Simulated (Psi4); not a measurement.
# SnH3Se (SMILES [SeH][SnH2]): U-r2SCAN/def2-TZVP (core potential)

Aim: the vertical doublet–quartet gap of SnH3Se at U-r2SCAN/def2-TZVP (core potential), from 2 runs. Input form: a Python script.

The calculation is run with Psi4 1.11.

## (1) The structure to begin with

SnH3Se has 5 atoms, charge 0, and is taken as a doublet. SMILES: `[SeH][SnH2]`. The shape is that of a PBE0-D4/def2-TZVP optimisation. This is one conformer, not always the lowest.

Bond lengths: Se1–Sn2 2.541 Å, Se1–H3 1.469 Å, Sn2–H4 1.727 Å, Sn2–H5 1.723 Å. Angles: Se1–Sn2–H4 107.7°, Se1–Sn2–H5 103.8°, Sn2–Se1–H3 92.1°, H4–Sn2–H5 109.5°.

## (2) A single-point energy at U-r2SCAN/def2-TZVP (core potential)

The input, h3sesn.xyz:

```xyz
5
H3SeSn
Se     1.009200    -0.943500     1.084400
Sn     0.052500     0.454000    -0.809900
H      0.054300    -2.031300     0.835000
H     -1.669100     0.397200    -0.687400
H      0.603000     2.050000    -0.463300
```

The input, calc.py:

```python
import psi4

psi4.set_memory('1600 MB')
psi4.set_num_threads(1)
psi4.set_output_file('h3sesn.out', False)

with open('h3sesn.xyz') as f:
    atoms = ''.join(f.readlines()[2:])
geom = psi4.geometry('0 2\n' + atoms + 'symmetry c1')

psi4.set_options({
    'basis': 'def2-TZVP',
    'reference': 'uks',
    'puream': True,
    'e_convergence': 1e-09,
    'd_convergence': 1e-08,
    'scf_type': 'pk',
    'dft_radial_points': 99,
    'dft_spherical_points': 590,
    'maxiter': 200,
})

energy_value, wavefunction = psi4.energy("R2SCAN", return_wfn=True)
psi4.oeprop(wavefunction, "QUADRUPOLE", "MAYER_INDICES", "MULLIKEN_CHARGES")
print(f'total energy {energy_value:.8f} hartree = {energy_value * 27.211386:.5f} eV')
```

Started as:

```sh
$ python calc.py
```

h3sesn.out:

```text
[...]
    !!!  WARNING: ECP capability is in beta. Please check occupations closely.  !!!
[...]
  Running in c1 symmetry.
[...]
  Nuclear repulsion =  196.366997372113474
[...]
  Multiplicity = 2
[...]
  Nalpha       = 30
  Nbeta        = 29
[...]
    Number of basis functions: 116
[...]
 WARNING: Atomic UHF is not converging! Try casting from a smaller basis or call Rob at CCMST.
   -------------------------
[...]
   @UKS iter   1: -2616.77036938386345   -2.52164e+00   1.93744e-02 DIIS/ADIIS
[...]
   @UKS iter  15: -2617.71208377929815   -4.09273e-12   5.35072e-09 DIIS
[...]
   @S^2 Observed:                7.545728621E-01
[...]
    Orbital Energies [Eh]
    ---------------------
    Alpha Occupied:
       1A   -453.274329     2A    -57.876831     3A    -51.895772
       4A    -51.895218     5A    -51.893505     6A     -7.754619
       7A     -5.676218     8A     -5.673507     9A     -5.667354
      10A     -5.048328    11A     -3.389572    12A     -3.386610
      13A     -3.384401    14A     -2.015276    15A     -2.014466
      16A     -2.009712    17A     -2.007763    18A     -2.006867
      19A     -0.978373    20A     -0.975722    21A     -0.975660
      22A     -0.973121    23A     -0.971412    24A     -0.667188
      25A     -0.476940    26A     -0.369378    27A     -0.312611
      28A     -0.292852    29A     -0.247302    30A     -0.196446
    Alpha Virtual:
[...]
  @UKS Final Energy: -2617.71208377929815
   => Energetics <=
    Nuclear Repulsion Energy =            196.3669973721134738
    One-Electron Energy =               -4114.0017013082924677
    Two-Electron Energy =                1406.3043412965785137
    DFT Exchange-Correlation Energy =    -106.3817211396978024
    Empirical Dispersion Energy =           0.0000000000000000
    VV10 Nonlocal Energy =                  0.0000000000000000
    Total Energy =                      -2617.7120837792981547
[...]
 Multipole Moments:
 ------------------------------------------------------------------------------------
     Multipole            Electronic (a.u.)      Nuclear  (a.u.)        Total (a.u.)
 ------------------------------------------------------------------------------------
 L = 1.  Multiply by 2.5417464519 to convert [e a0] to [Debye]
 Dipole X            :        -18.1144119           17.8819925           -0.2324194
 Dipole Y            :         29.6423410          -29.6664628           -0.0241218
 Dipole Z            :        -41.6961231           41.3234341           -0.3726890
 Magnitude           :                                                    0.4398838
 L = 2.  Multiply by 1.3450342976 to convert [e a0^2] to [Debye ang]
 Quadrupole XX       :       -103.2544448           68.6963958          -34.5580490
 Quadrupole XY       :         77.1291501          -75.8725451            1.2566050
[...]
  Mulliken Charges: (a.u.)
   Center  Symbol    Alpha    Beta     Spin     Total
       1    SE    17.26176 17.08153  0.18023 -0.34330
       2    SN    11.15226 10.52991  0.62234  0.31783
       3     H     0.43052  0.43643 -0.00591  0.13305
       4     H     0.58460  0.46819  0.11642 -0.05279
       5     H     0.57086  0.48394  0.08692 -0.05480
   Total alpha = 30.00000, Total beta = 29.00000, Total charge = -0.00000
  Mayer Bond Indices:
  Total Bond Index:
[...]
```

On the terminal:

```text
total energy -2617.71208378 hartree = -71231.57395 eV
```

Wall time 95 s (1 thread of Intel Xeon Platinum 8375C at 2.90GHz (Ice Lake), shared host); peak memory 0.73 GiB.

## (3) The quartet, same level

The input, h3sesn.py:

```python
import psi4

psi4.set_memory(1600000000)
psi4.set_num_threads(1)
psi4.core.set_output_file('output.dat', False)

geom = psi4.geometry("""
0 4
Se     1.009200    -0.943500     1.084400
Sn     0.052500     0.454000    -0.809900
H      0.054300    -2.031300     0.835000
H     -1.669100     0.397200    -0.687400
H      0.603000     2.050000    -0.463300
symmetry c1
no_reorient
no_com
""")

psi4.set_options({
    'reference': 'uks',
    'puream': True,
    'e_convergence': 1e-09,
    'd_convergence': 1e-08,
    'scf_type': 'pk',
    'dft_radial_points': 99,
    'dft_spherical_points': 590,
    'maxiter': 200,
})

e = psi4.energy("r2scan/def2-TZVP", molecule=geom)
print(f'r2scan/def2-TZVP energy: {e:.10f} Eh')
for k, v in sorted(psi4.core.scalar_variables().items()):
    print(f'{k:45s} {v:18.10f}')
```

Started as:

```sh
$ python h3sesn.py
```

output.dat:

```text
[...]
    !!!  WARNING: ECP capability is in beta. Please check occupations closely.  !!!
[...]
  Running in c1 symmetry.
[...]
  Nuclear repulsion =  196.366997372113474
[...]
  Multiplicity = 4
[...]
  Nalpha       = 31
  Nbeta        = 28
[...]
    Number of basis functions: 116
[...]
 WARNING: Atomic UHF is not converging! Try casting from a smaller basis or call Rob at CCMST.
   -------------------------
[...]
   @UKS iter   1: -2616.60225338442297   -2.35205e+00   1.90450e-02 ADIIS/DIIS
[...]
   @UKS iter  19: -2617.53350706830224   -2.27374e-12   6.20334e-09 DIIS
[...]
   @S^2 Observed:                3.760098747E+00
[...]
    Orbital Energies [Eh]
    ---------------------
    Alpha Occupied:
       1A   -453.348568     2A    -57.949486     3A    -51.971098
       4A    -51.967565     5A    -51.966385     6A     -7.828674
       7A     -5.753891     8A     -5.746056     9A     -5.740259
      10A     -5.019582    11A     -3.359770    12A     -3.358729
      13A     -3.355685    14A     -2.092222    15A     -2.090769
      16A     -2.086497    17A     -2.080361    18A     -2.080077
      19A     -0.951459    20A     -0.949775    21A     -0.948369
      22A     -0.945741    23A     -0.944653    24A     -0.743077
      25A     -0.477674    26A     -0.421003    27A     -0.341145
      28A     -0.322816    29A     -0.298920    30A     -0.203618
      31A     -0.077266
[...]
  @UKS Final Energy: -2617.53350706830224
   => Energetics <=
    Nuclear Repulsion Energy =            196.3669973721134738
    One-Electron Energy =               -4112.0128490476763545
    Two-Electron Energy =                1404.4873181598100018
    DFT Exchange-Correlation Energy =    -106.3749735525491502
    Empirical Dispersion Energy =           0.0000000000000000
    VV10 Nonlocal Energy =                  0.0000000000000000
    Total Energy =                      -2617.5335070683022423
[...]
 Multipole Moments:
 ------------------------------------------------------------------------------------
     Multipole            Electronic (a.u.)      Nuclear  (a.u.)        Total (a.u.)
 ------------------------------------------------------------------------------------
 L = 1.  Multiply by 2.5417464519 to convert [e a0] to [Debye]
 Dipole X            :        -64.6571779           65.1124034            0.4552255
 Dipole Y            :         39.9326189          -40.9600027           -1.0273838
 Dipole Z            :        -34.6384052           35.4060977            0.7676925
 Magnitude           :                                                    1.3609186
[...]
```

The script printed:

```text
r2scan/def2-TZVP energy: -2617.5335070683 Eh
CURRENT ENERGY                                  -2617.5335070683
CURRENT REFERENCE ENERGY                        -2617.5335070683
DD SOLVATION ENERGY                                 0.0000000000
DFT FUNCTIONAL TOTAL ENERGY                     -2617.5335070683
DFT TOTAL ENERGY                                -2617.5335070683
DFT VV10 ENERGY                                     0.0000000000
DFT XC ENERGY                                    -106.3749735525
GRID ELECTRONS ALPHA                               30.9999997910
GRID ELECTRONS BETA                                27.9999999055
GRID ELECTRONS TOTAL                               58.9999996964
NUCLEAR REPULSION ENERGY                          196.3669973721
ONE-ELECTRON ENERGY                             -4112.0128490477
PCM POLARIZATION ENERGY                             0.0000000000
PE ENERGY                                           0.0000000000
SCF ITERATION ENERGY                            -2617.5335070683
SCF ITERATIONS                                     19.0000000000
SCF TOTAL ENERGY                                -2617.5335070683
TWO-ELECTRON ENERGY                              1404.4873181598
XC GRID RADIAL POINTS                              99.0000000000
XC GRID SPHERICAL POINTS                          590.0000000000
XC GRID TOTAL POINTS                           278808.0000000000
```

Run time: 1.9 min. Hardware: 1 thread of Intel Xeon Platinum 8375C at 2.90GHz (Ice Lake), shared host; peak memory 0.73 GiB.

## (4) Summary of results

Level: U-r2SCAN/def2-TZVP (core potential).

| quantity | value |
| --- | --- |
| doublet: total energy | -2617.71208 Eh |
| doublet: dipole moment | 1.12 D |
| doublet: HOMO energy (highest over α and β) | -5.35 eV |
| doublet: LUMO energy (lowest over α and β) | -3.85 eV |
| doublet: ⟨S²⟩ | 0.755 |
| quartet: total energy | -2617.53351 Eh |
| quartet: dipole moment | 3.46 D |
| quartet: HOMO energy (highest over α and β) | -2.10 eV |
| quartet: ⟨S²⟩ | 3.760 |
| vertical energy of the quartet above the doublet | 4.859 eV |

**Reading.** At this shape the quartet lies 4.86 eV (469 kJ/mol) above the doublet.
